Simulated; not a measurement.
# ZnO3: one candidate of a structure search, part 2 of 4

Aim: relax a trial structure of ZnO3 and see where it ends.

DFT PBE, scalar-relativistic, plane waves, PAW. Earlier steps stand in the parts before.

**4. Coarse relaxation**

The input, input.yaml:

```yaml
crystal:
  lattice:
    - [2.71800862, 0.0, 0.0]
    - [0.0, 3.61315824, 0.0]
    - [0.0, 0.0, 17.0]
  atoms:
    - { symbol: Zn, position: [0.0, 0.0, 0.5] }
    - { symbol: O, position: [0.5, 0.0, 0.56894822], spin: 1.0 }
    - { symbol: O, position: [0.5, 0.0, 0.43105178], spin: 1.0 }
    - { symbol: O, position: [0.0, 0.5, 0.5], spin: 1.0 }
  periodic: [true, true, false]
basis:
  ecutwfc: 420
kpoints:
  mp_grid: { grid: [6, 6, 1] }
hamiltonian:
  xc: pbe
scf:
  occupations: { method: gaussian, width: 0.1 }
  lower_state_search: "off"
output:
  forces: true
  stress: true
  eigenvalues: true
  populations: true
magnetization:
  spin_polarized: true
relax:
  adjacent_minimum: "off"
  f_tol: 0.04
  max_steps: 70
  cell: { stress_2d_tol: 0.16 }
```

Launch:

```bash
dft run input.yaml --threads 1 --pin off --max-ram 2048MiB --backend cpu --events-out ev --progress --plain --runs-dir out
```

The log of the run:

```text
Warning: crystal.periodic: the lattice vector that does not repeat stood 0.000° off the slab's normal, 17.000 Å along it as the deck builds it. The run solves the slab on a vector along the normal, 28.488 Å long, with every atom where it was (on the deck's vector they left 14.66 Å outside them, and the widest stretch free of ions among them is 1.17 Å). A fractional position that the run reports is one of the run's cell, which starts as this one, and not of the deck's: it goes into a deck with that cell's vectors. The slab on that cell runs as it stands in a deck that lists each atom with its symbol and moment, types crystal.periodic and leaves out crystal.checkpoint, crystal.saddle_side, crystal.structure_sha256, crystal.space_group, crystal.setting, crystal.reduce_to_primitive, crystal.supercell, crystal.defects and each atom's wyckoff. Where those keys changed the vectors of the plane, lay the indices of each lattice_plane and lattice_line anew on these rows. Along the normal they count this vector already. An outside_sphere can name other atoms there (type this run's as sites). In the order of the run's atom list the slab is: crystal.lattice: [[2.71800862, 0.0, 0.0], [0.0, 3.61315824, 0.0], [0.0, 0.0, 28.488478960000002]]; position: [0.0, 0.0, 0.2983662276927684]; position: [0.5, 0.0, 0.33950986830783053]; position: [0.5, 0.0, 0.2572225870777062]; position: [0.0, 0.5, 0.2983662276927684];
Warning: RAYON_NUM_THREADS=1 ignored (pool sized by the plan → 1); use --threads N
crystal.periodic: the lattice vector that does not repeat stood 0.000° off the slab's normal, 17.000 Å along it as the deck builds it. The run solves the slab on a vector along the normal, 28.488 Å long, with every atom where it was (on the deck's vector they left 14.66 Å outside them, and the widest stretch free of ions among them is 1.17 Å). A fractional position that the run reports is one of the run's cell, which starts as this one, and not of the deck's: it goes into a deck with that cell's vectors. The slab on that cell runs as it stands in a deck that lists each atom with its symbol and moment, types crystal.periodic and leaves out crystal.checkpoint, crystal.saddle_side, crystal.structure_sha256, crystal.space_group, crystal.setting, crystal.reduce_to_primitive, crystal.supercell, crystal.defects and each atom's wyckoff. Where those keys changed the vectors of the plane, lay the indices of each lattice_plane and lattice_line anew on these rows. Along the normal they count this vector already. An outside_sphere can name other atoms there (type this run's as sites). In the order of the run's atom list the slab is: crystal.lattice: [[2.71800862, 0.0, 0.0], [0.0, 3.61315824, 0.0], [0.0, 0.0, 28.488478960000002]]; position: [0.0, 0.0, 0.2983662276927684]; position: [0.5, 0.0, 0.33950986830783053]; position: [0.5, 0.0, 0.2572225870777062]; position: [0.0, 0.5, 0.2983662276927684];
Engine: dft, aarch64-unknown-linux-gnu
Pseudopotentials: kind: paw
Pseudopotential: Zn, paw, valence charge 12, recommended cutoff 420 eV (normal), Zn.paw
Pseudopotential: O, paw, valence charge 6, recommended cutoff 420 eV (normal), O.paw
Functional definition: PBE
  parameter kappa = 0.804
  parameter beta = 0.06672455060314922
  exchange = pbe_x(kappa = kappa, mu = beta*pi^2/3)
  correlation = pbe_c(beta = beta)
Crystal: 4 atoms, lattice volume = 279.774 Å³
Basis set: ecut = 420 eV, 5467 PW (Γ), exchange–correlation on 40×50×384 points (8 copies of the dense FFT grid, shifted against one another)
Bands: 21, of which v1, the nominal top of the filled ones, is band 15 counted from 1 (14 counted from 0)
Symmetry: 8 space group operations
Space group: Pmmm (ITA 47), of the structure as read, at distance tolerance 6.5e-5 Å
Magnetic group: BNS 47.249 (UNI 347), of the structure as read, at distance tolerance 6.5e-5 Å
k-points: 16 of 36
Non-local potential: Zn, projectors of the file, l = 0: 2, l = 1: 2, l = 2: 3, l = 3: 1
Non-local potential: O, projectors of the file, l = 0: 2, l = 1: 2, l = 2: 1
PAW form: soft (Blöchl's): semilocal exchange-correlation on the pseudo side does not see the compensation charge
PAW one-centre angular grid: Zn, 590 points (default); XC on 64 Gauss nodes
PAW one-centre angular grid: O, 110 points (default); XC on 64 Gauss nodes
Initial density: superposition of atomic densities (neutral atoms: chi_scale 0, normalization atom)
Starting moments: Σ|m| = 3 μB on 3 of 4 sites
Initial wavefunctions: pseudopotential atomic-orbital guess
Functional: x = pbe(κ = 0.804, μ = 0.2195149727645171), c = pbe(β = 0.06672455060314922)
SCF iter   1: F=—  HF=-5014.883897 eV  |F-HF|=—  |Δ(HF+E_count)|=         —  Δρ=8.17e-2 (↑7.14e-2 ↓8.17e-2)  dr2=4.69e1  dr2_m=1.53e0  M=0.442 μB ∫|m|=0.864 μB  β_m=0.30  ethr=3.10e-3  ⟨swp⟩=8.4  Hψ=4323  notcnv=0
preconditioner: auto → LDOS  [metal: Δε(μ)=0.029 eV  Ē_g=13.833 eV  σ=0.100 eV  W_gap=0.16  n_scr=30 (ndim 8)  ℏωp=12.2 eV  f_vac=0.818  D(μ)=3.97/eV (n_scr^D=14)]
spin=Collinear: LDOS preconditioning applied to the charge; magnetization (m = ρ↑ − ρ↓) channel mixes plain (no charge-response kernel on spin).
SCF iter   2: F=—  HF=-5013.596578 eV  |F-HF|=—  |Δ(HF+E_count)|=    1.29e0  Δρ=6.69e-2 (↑6.05e-2 ↓6.69e-2)  dr2=3.30e1  dr2_m=8.10e-1  M=0.371 μB ∫|m|=0.747 μB  β_m=0.30  ethr=3.10e-3  ⟨swp⟩=2.8  Hψ=1271  notcnv=0  defer=52
SCF iter   3: F=—  HF=-5010.675940 eV  |F-HF|=—  |Δ(HF+E_count)|=    2.92e0  Δρ=2.60e-2 (↑2.27e-2 ↓2.60e-2)  dr2=3.07e0  dr2_m=1.53e-1  M=1.677 μB ∫|m|=1.700 μB  β_m=0.30  ethr=3.10e-3  ⟨swp⟩=3.8  Hψ=1505  notcnv=0  defer=51
SCF iter   4: F=—  HF=-5010.294682 eV  |F-HF|=—  |Δ(HF+E_count)|=   3.81e-1  Δρ=1.71e-2 (↑1.49e-2 ↓1.71e-2)  dr2=1.20e0  dr2_m=1.42e-1  M=1.895 μB ∫|m|=1.915 μB  β_m=1.00  ethr=3.10e-3  ⟨swp⟩=2.9  Hψ=1302  notcnv=0  defer=38
SCF iter   5: F=—  HF=-5010.364659 eV  |F-HF|=—  |Δ(HF+E_count)|=   7.00e-2  Δρ=8.86e-3 (↑6.90e-3 ↓8.86e-3)  dr2=2.05e-1  dr2_m=8.48e-2  M=2.324 μB ∫|m|=2.349 μB  β_m=1.00  ethr=3.10e-3  ⟨swp⟩=3.0  Hψ=1282  notcnv=0  defer=36
SCF iter   6: F=—  HF=-5010.480733 eV  |F-HF|=—  |Δ(HF+E_count)|=   1.16e-1  Δρ=5.29e-3 (↑3.60e-3 ↓5.29e-3)  dr2=1.11e-1  dr2_m=2.50e-2  M=2.560 μB ∫|m|=2.590 μB  β_m=1.00  ethr=6.84e-4  ⟨swp⟩=4.2  Hψ=1692  notcnv=0  defer=40
SCF iter   7: F=—  HF=-5010.489740 eV  |F-HF|=—  |Δ(HF+E_count)|=   9.01e-3  Δρ=2.52e-3 (↑2.52e-3 ↓2.31e-3)  dr2=4.77e-2  dr2_m=4.41e-3  M=2.629 μB ∫|m|=2.666 μB  β_m=1.00  ethr=3.69e-4  ⟨swp⟩=2.4  Hψ=987  notcnv=0  defer=40
SCF iter   8: F=—  HF=-5010.509254 eV  |F-HF|=—  |Δ(HF+E_count)|=   1.95e-2  Δρ=2.19e-3 (↑1.43e-3 ↓2.19e-3)  dr2=3.89e-3  dr2_m=6.50e-3  M=2.611 μB ∫|m|=2.655 μB  β_m=0.30  ethr=1.59e-4  ⟨swp⟩=2.4  Hψ=1282  notcnv=0  defer=39
Mixer restart at iter 8: flushing history
spin-set hold released at iteration 8 (site moments contracting): the magnetisation degrees of freedom join the quasi-Newton model from the next iteration; the mixer history was flushed
SCF iter   9: F=—  HF=-5010.526170 eV  |F-HF|=—  |Δ(HF+E_count)|=   1.69e-2  Δρ=2.34e-3 (↑1.28e-3 ↓2.34e-3)  dr2=3.79e-3  dr2_m=7.38e-3  M=2.661 μB ∫|m|=2.705 μB  β_m=0.65  ethr=1.30e-5  ⟨swp⟩=2.5  Hψ=1378  notcnv=0  defer=40
SCF iter  10: F=—  HF=-5010.551060 eV  |F-HF|=—  |Δ(HF+E_count)|=   2.49e-2  Δρ=3.64e-3 (↑2.45e-3 ↓3.64e-3)  dr2=2.85e-2  dr2_m=1.67e-2  M=2.843 μB ∫|m|=2.890 μB  β_m=0.82  ethr=1.26e-5  ⟨swp⟩=2.2  Hψ=1286  notcnv=0  defer=40
SCF iter  11: F=—  HF=-5010.557489 eV  |F-HF|=—  |Δ(HF+E_count)|=   6.43e-3  Δρ=4.06e-3 (↑2.80e-3 ↓4.06e-3)  dr2=5.09e-2  dr2_m=1.82e-2  M=2.944 μB ∫|m|=2.992 μB  β_m=0.54  ethr=1.26e-5  ⟨swp⟩=2.8  Hψ=1276  notcnv=0  defer=40
SCF iter  12: F=—  HF=-5010.560673 eV  |F-HF|=—  |Δ(HF+E_count)|=   3.18e-3  Δρ=2.94e-3 (↑2.24e-3 ↓2.94e-3)  dr2=2.88e-2  dr2_m=9.76e-3  M=3.054 μB ∫|m|=3.106 μB  β_m=0.74  ethr=1.26e-5  ⟨swp⟩=2.4  Hψ=1233  notcnv=0  defer=39
SCF iter  13: F=—  HF=-5010.564925 eV  |F-HF|=—  |Δ(HF+E_count)|=   4.25e-3  Δρ=2.11e-3 (↑2.11e-3 ↓1.41e-3)  dr2=1.56e-2  dr2_m=2.89e-3  M=3.216 μB ∫|m|=3.275 μB  β_m=0.94  ethr=1.26e-5  ⟨swp⟩=3.0  Hψ=1510  notcnv=0  defer=36
SCF iter  14: F=—  HF=-5010.562521 eV  |F-HF|=—  |Δ(HF+E_count)|=   2.40e-3  Δρ=1.65e-3 (↑1.08e-3 ↓1.65e-3)  dr2=8.64e-3  dr2_m=2.57e-3  M=3.241 μB ∫|m|=3.304 μB  β_m=0.97  ethr=1.26e-5  ⟨swp⟩=2.6  Hψ=1512  notcnv=0  defer=36
SCF iter  15: F=—  HF=-5010.563753 eV  |F-HF|=—  |Δ(HF+E_count)|=   1.23e-3  Δρ=1.32e-3 (↑1.32e-3 ↓1.12e-3)  dr2=6.84e-3  dr2_m=1.62e-3  M=3.191 μB ∫|m|=3.250 μB  β_m=0.78  ethr=1.26e-5  ⟨swp⟩=2.7  Hψ=1414  notcnv=0  defer=36
SCF iter  16: F=—  HF=-5010.563206 eV  |F-HF|=—  |Δ(HF+E_count)|=   5.47e-4  Δρ=8.27e-4 (↑7.94e-4 ↓8.27e-4)  dr2=4.38e-3  dr2_m=4.66e-4  M=3.210 μB ∫|m|=3.270 μB  β_m=0.71  ethr=1.26e-5  ⟨swp⟩=2.3  Hψ=1113  notcnv=0  defer=37
SCF iter  17: F=—  HF=-5010.562769 eV  |F-HF|=—  |Δ(HF+E_count)|=   4.37e-4  Δρ=6.32e-4 (↑6.32e-4 ↓5.88e-4)  dr2=1.39e-3  dr2_m=4.46e-4  M=3.190 μB ∫|m|=3.251 μB  β_m=0.47  ethr=1.26e-5  ⟨swp⟩=1.2  Hψ=691  notcnv=0  defer=38
SCF iter  18: F=—  HF=-5010.562854 eV  |F-HF|=—  |Δ(HF+E_count)|=   8.45e-5  Δρ=2.52e-4 (↑2.52e-4 ↓2.34e-4)  dr2=1.47e-4  dr2_m=1.03e-4  M=3.197 μB ∫|m|=3.260 μB  β_m=0.86  ethr=4.62e-6  ⟨swp⟩=2.8  Hψ=1349  notcnv=0  defer=38
SCF iter  19: F=—  HF=-5010.563034 eV  |F-HF|=—  |Δ(HF+E_count)|=   1.80e-4  Δρ=1.20e-4 (↑8.41e-5 ↓1.20e-4)  dr2=2.37e-5  dr2_m=1.80e-5  M=3.185 μB ∫|m|=3.247 μB  β_m=0.93  ethr=4.90e-7  ⟨swp⟩=2.8  Hψ=1361  notcnv=0  defer=38
SCF iter  20: F=—  HF=-5010.563156 eV  |F-HF|=—  |Δ(HF+E_count)|=   1.22e-4  Δρ=7.00e-5 (↑7.00e-5 ↓3.46e-5)  dr2=9.44e-6  dr2_m=3.87e-6  M=3.176 μB ∫|m|=3.238 μB  β_m=0.96  ethr=7.91e-8  ⟨swp⟩=2.7  Hψ=1336  notcnv=0  defer=39
SCF iter  21: F=—  HF=-5010.563158 eV  |F-HF|=—  |Δ(HF+E_count)|=   2.21e-6  Δρ=1.57e-5 (↑1.57e-5 ↓1.14e-5)  dr2=1.53e-6  dr2_m=1.55e-7  M=3.177 μB ∫|m|=3.239 μB  β_m=0.98  ethr=3.15e-8  ⟨swp⟩=2.4  Hψ=1154  notcnv=0  defer=39
iter 22 did not close the SCF: its close was put off for a magnetic moment that had not settled (scf_convergence_deferred on its scf_iter line)
SCF iter  22: F=-5010.563159 eV  HF=-5010.563159 eV  |F-HF|=2.07e-8  |Δ(HF+E_count)|=   5.33e-7  Δρ=5.70e-6 (↑5.70e-6 ↓4.27e-6)  dr2=8.68e-8  dr2_m=2.39e-8  M=3.177 μB ∫|m|=3.239 μB  β_m=0.81  ethr=3.33e-10  ⟨swp⟩=14.7  Hψ=5088  notcnv=0
iter 23 did not close the SCF: its close was put off until two iterations running show no level that it waits for move by more than its bar (scf_convergence_deferred on its scf_iter line)
SCF iter  23: F=-5010.563159 eV  HF=-5010.563159 eV  |F-HF|=2.97e-8  |Δ(HF+E_count)|=   7.36e-8  Δρ=5.86e-7 (↑5.86e-7 ↓4.57e-7)  dr2=4.11e-10  dr2_m=5.04e-10  M=3.177 μB ∫|m|=3.239 μB  β_m=0.91  ethr=2.89e-10  ⟨swp⟩=6.4  Hψ=3163  notcnv=0
SCF iter  24: F=-5010.563159 eV  HF=-5010.563159 eV  |F-HF|=3.58e-10  |Δ(HF+E_count)|=   2.99e-8  Δρ=2.60e-7 (↑1.36e-7 ↓2.60e-7)  dr2=1.14e-10  dr2_m=6.89e-11  M=3.177 μB ∫|m|=3.239 μB  ethr=1.37e-12  ⟨swp⟩=4.5  Hψ=2644  notcnv=0
SCF 1 converged in 24 iterations: F = -5010.563159 eV  dr2 = 1.14e-10
relax step   1: F+E_penalty+E_count = -5010.56315913 eV  Δ(F+E_penalty+E_count) = +0.000e0 eV  max|allowed force component| = 3.496e0 eV/Å  Δτ_max = 0.0000 Å  P = +17.626 N/m  Ω = 279.774 Å³  fix = [c, alpha, beta]  reactions: c +0.000 N/m  (24 SCF iters, dr2 threshold 1.00e-7 eV, accepted)
[... from here on, the SCF cycles and remarks between the steps are left out, and one step in 2 is shown ...]
relax step   2: F+E_penalty+E_count = -5011.25438672 eV  Δ(F+E_penalty+E_count) = -6.912e-1 eV  max|allowed force component| = 1.979e0 eV/Å  Δτ_max = 0.0391 Å  P = +10.260 N/m  Ω = 295.908 Å³  energy of the carried Pulay correction = -1.318e-2 eV  fix = [c, alpha, beta]  reactions: c +0.000 N/m  (13 SCF iters, dr2 threshold 4.00e-7 eV, accepted)
relax step   4: F+E_penalty+E_count = -5011.75746285 eV  Δ(F+E_penalty+E_count) = -2.791e-2 eV  max|allowed force component| = 2.325e-1 eV/Å  Δτ_max = 0.0549 Å  P = -1.758 N/m  Ω = 337.005 Å³  energy of the carried Pulay correction = -4.365e-2 eV  fix = [c, alpha, beta]  reactions: c -0.000 N/m  (12 SCF iters, dr2 threshold 4.00e-7 eV, accepted)
relax step   6: F+E_penalty+E_count = -5011.78050462 eV  Δ(F+E_penalty+E_count) = -1.060e-3 eV  max|allowed force component| = 1.204e-2 eV/Å  Δτ_max = 0.0016 Å  P = -0.010 N/m  Ω = 329.072 Å³  energy of the carried Pulay correction = -3.809e-2 eV  fix = [c, alpha, beta]  reactions: c -0.000 N/m  (9 SCF iters, dr2 threshold 7.97e-8 eV, accepted)
relax step   8: F+E_penalty+E_count = -5011.91307661 eV  Δ(F+E_penalty+E_count) = -1.626e-2 eV  max|allowed force component| = 3.252e-2 eV/Å  Δτ_max = 0.0203 Å  P = +0.642 N/m  Ω = 338.790 Å³  energy of the carried Pulay correction = -8.758e-3 eV  fix = [c, alpha, beta]  reactions: c +0.000 N/m  (12 SCF iters, dr2 threshold 4.00e-7 eV, accepted)
relax step  10: F+E_penalty+E_count = -5011.91391075 eV  Δ(F+E_penalty+E_count) = -6.526e-4 eV  max|allowed force component| = 1.122e-1 eV/Å  Δτ_max = 0.0406 Å  P = -0.184 N/m  Ω = 356.218 Å³  energy of the carried Pulay correction = -2.993e-2 eV  fix = [c, alpha, beta]  reactions: c +0.000 N/m  (14 SCF iters, dr2 threshold 3.53e-7 eV, accepted)
relax step  12: F+E_penalty+E_count = -5011.91010172 eV  Δ(F+E_penalty+E_count) = +3.809e-3 eV  max|allowed force component| = 3.378e-1 eV/Å  Δτ_max = 0.0442 Å  P = +1.515 N/m  Ω = 350.003 Å³  energy of the carried Pulay correction = -2.186e-2 eV  fix = [c, alpha, beta]  (16 SCF iters, rejected (line search))
relax step  14: F+E_penalty+E_count = -5011.91692676 eV  Δ(F+E_penalty+E_count) = +9.676e-4 eV  max|allowed force component| = 2.266e-2 eV/Å  Δτ_max = 0.0072 Å  P = +0.014 N/m  Ω = 358.569 Å³  energy of the carried Pulay correction = -3.363e-2 eV  fix = [c, alpha, beta]  reactions: c +0.000 N/m  (9 SCF iters, dr2 threshold 1.08e-7 eV, accepted)
relax step  16: F+E_penalty+E_count = -5011.96459326 eV  Δ(F+E_penalty+E_count) = -1.719e-3 eV  max|allowed force component| = 1.132e-2 eV/Å  Δτ_max = 0.0094 Å  P = +0.094 N/m  Ω = 361.625 Å³  energy of the carried Pulay correction = -2.562e-3 eV  fix = [c, alpha, beta]  reactions: c +0.000 N/m  (12 SCF iters, dr2 threshold 4.00e-7 eV, accepted)
relax step  18: F+E_penalty+E_count = -5011.96858929 eV  Δ(F+E_penalty+E_count) = -5.068e-3 eV  max|allowed force component| = 1.567e-3 eV/Å  Δτ_max = 0.0000 Å  P = +0.042 N/m  Ω = 363.571 Å³  fix = [c, alpha, beta]  reactions: c +0.000 N/m  stress off target by 9.94e-2 N/m on what of the cell is left free  SCF on the basis re-selected at this cell (its energy is not comparable with the rows above)  (11 SCF iters)
[... 1 line left out ...]
SCF converged after 11 iterations
an eigenvalue changed by more than its tolerance at an iteration that met the thresholds in force, so the SCF went on 1 time: the last check found none over its tolerance
Magnetization: 4.0000 μB (17.0000 up, 13.0000 down)
Absolute magnetization: 4.1507 μB (∫|ρ↑−ρ↓|, with the PAW one-centre terms)
Spin contamination: 0.0199 ħ² per cell (⟨S²⟩ above its minimum at these occupations)
Per-site moments (μB) at R_I (Å): [(0.21806082599854923, 0.8168438003823598), (1.1484841101882028, 0.822503691310316), (1.1484841101882046, 0.8225036913103172), (1.107109158052713, 0.8168438003823598)]
Free energy (F): -5011.968589 eV
Harris-Foulkes:  -5011.968589 eV  (|F-HF|=1.46e-11)
Internal energy: -5011.953771 eV  (E = F + TS)
E sigma→0 (E₀):  -5011.961180 eV
Entropy (-TS):   -0.014818 eV (-3.705 meV/atom)
Fermi energy:    -7.590615 eV
--- Per-component energies (eV) ---
  E_band       = -416.836437
  E_kinetic    = 637.201186
  E_local      = -42269.614786  (includes V_loc(G=0)·N_el)
  E_nonlocal   = 760.557660
  E_hartree    = 20638.608714
  E_xc         = -351.507416
  E_vxc        = -324.916144  (∫ρ·V_xc dr)
  E_paw        = -2297.528680  (= ΣΔE_a)
  E_vpaw       = -497.288292  (= ΣTr[D̂ρ^β])
  E_aug_tail   = 0.006515  (compensation charges beyond the density's cutoff)
  E_ewald      = 17870.323037
  E_smearing   = -0.014818  (= −TS)
  E_closure    = 0.000000  (closes the sum)
  Σ components = -5011.968589   (vs F -5011.968589, Δ=0.00e0)
--- Forces (eV/Å), atoms counted from 1 ---
  atom   1  Zn     0.00000000     0.00000000     0.00000000
  atom   2  O     -0.00000000     0.00000000     0.00156725
  atom   3  O      0.00000000     0.00000000    -0.00156725
  atom   4  O      0.00000000     0.00000000     0.00000000
  max |Σ_I F_I| component: 1.03e-28 eV/Å
--- 2D stress c σ (N/m, compression-positive) ---
        0.099362      -0.000000       0.000000
       -0.000000      -0.015775      -0.000000
        0.000000      -0.000000       0.000000
  P = ½ c Tr σ = 0.0418 N/m
--- Band table (eV; the first three rows and the last of 32) ---
  k-point 0 ↑: bands = ["-26.5025", "-25.1479", "-25.0773", "-14.0986", "-13.8701", "-13.0204", "-12.8283", "-12.6083", "-12.3608", "-11.0444", "-10.5834", "-9.9793", "-9.6958", "-9.5782", "-9.4137", "-9.4018", "-8.2211", "-2.0214", "-0.5667 (-0.5674°)", "-0.0325", "0.3885"]
  k-point 1 ↑: bands = ["-26.4301", "-25.1915", "-25.0721", "-14.0974", "-13.8819", "-13.4190", "-13.1152", "-12.8954", "-11.8647", "-10.9378", "-10.5708", "-10.0871", "-9.5067", "-9.4330", "-9.3603", "-9.3510", "-8.2184", "-1.6047 (-1.6047°)", "-0.3350 (-0.3355°)", "0.2334", "0.6433"]
  k-point 2 ↑: bands = ["-26.2608", "-25.3026", "-25.0617", "-14.2656", "-14.0952", "-13.8175", "-13.2885", "-13.0133", "-11.6349", "-10.7328", "-10.6704", "-10.1960", "-9.4800", "-9.4077", "-9.0892", "-8.9039", "-8.2132", "-0.5365 (-0.5365°)", "0.3438 (0.3435°)", "1.0008", "1.3973"]
  k-point 15 ↓: bands = ["-23.7439", "-23.2191", "-22.9431", "-13.8183", "-13.3236", "-12.8600", "-12.8509", "-12.5843", "-12.3148", "-9.9488", "-9.6971", "-8.9921", "-7.7228", "-7.6384", "-6.6355", "-6.5089", "-6.3954", "3.2431", "3.8483", "4.6945", "4.9433"]
  ° read free of the cell's end (the report's vacuum.weakly_bound_levels)
--- Relaxed structure (15 steps of the walk, 13 accepted, 3 SCFs on fresh bases) ---
  F+E_penalty+E_count = -5011.96858929 eV   max|allowed force component| = 1.567e-3 eV/Å   (the final SCF, on the basis selected at the relaxed cell)
  cell:  # Å, volume = 363.5707 Å³
    - [3.2223637301811974, 4.7248204124273e-35, -2.2893178934418085e-115]
    - [6.280893916253253e-35, 3.960454789732654, -3.8565207497583284e-115]
    - [-2.3995208904108807e-114, -3.0407306555799663e-114, 28.488478960000002]
  atoms:
    - { symbol: Zn, position: [3.858730513832272e-33, 4.1643146220258755e-37, 0.2983662276927684] }
    - { symbol: O, position: [0.49999999999999994, 4.164314622025875e-37, 0.33960048369481227] }
    - { symbol: O, position: [0.49999999999999994, -1.249294386607763e-36, 0.2571319716907243] }
    - { symbol: O, position: [4.365376486905489e-33, 0.49999999999999994, 0.2983662276927684] }
--- Löwdin populations: 4 sites ---
  site symbol       q [e]    m [muB]
     0     Zn     10.3117     0.1463
     1      O      6.4961     1.3156
     2      O      6.4961     1.3156
     3      O      6.5506     1.2612
  spilling = 0.004848 (of n_electrons = 30.000000)
```

Run time: 5.2 min. Hardware: 1 thread of Arm Neoverse V2, shared host; peak memory 0.65 GiB.

Relaxation path:

```
step  energy from step 1 (eV/cell)  largest force component (eV/Å)  area (Å²)
   1                        0.0000                          3.4959      9.821
   2                       -0.6912                          1.9789     10.387
   3                       -1.1664                          0.7249     11.290
   4                       -1.1943                          0.2325     11.830
   5                       -1.2163                          0.0002     11.589
   6                       -1.2173                          0.0120     11.551
   7                       -1.3337                          0.0199     11.551
   8                       -1.3499                          0.0325     11.892
   9                       -1.3501                          0.0752     12.166
  10                       -1.3508                          0.1122     12.504
  11                       -1.2994                          0.2539     13.112
  12                       -1.3469                          0.3378     12.286
  13                       -1.3547                          0.0114     12.549
  14                       -1.3538                          0.0227     12.586
  15                       -1.3997                          0.0314     12.586
  16                       -1.4014                          0.0113     12.694
  17                       -1.4004                          0.0006     12.762
  18                       -1.4054                          0.0016     12.762
```

Step 1 is the start. The plane-wave basis is chosen anew at steps 7, 15, 18, where the geometry repeats and the energy can jump. Not accepted: steps 11, 12. The program itself set the box along c to 28.5 Å, to cut off the images.

```
                                               before          after
                                 a (Å)          2.718          3.222
                                 b (Å)          3.613          3.960
                                 γ (°)           90.0           90.0
                        area (Å²/atom)           2.46           3.19
thickness between outermost nuclei (Å)           2.34           2.35
                 shortest distance (Å)          1.795          1.980
                           layer group  pmmm (No. 37)  pmmm (No. 37)
```

By site:

```
atom  moment in the atom's sphere (μB)  Löwdin electrons
 Zn1                              0.22             10.31
  O2                              1.15              6.50
  O3                              1.15              6.50
  O4                              1.11              6.55
```

(Continued in part 3 of 4.)
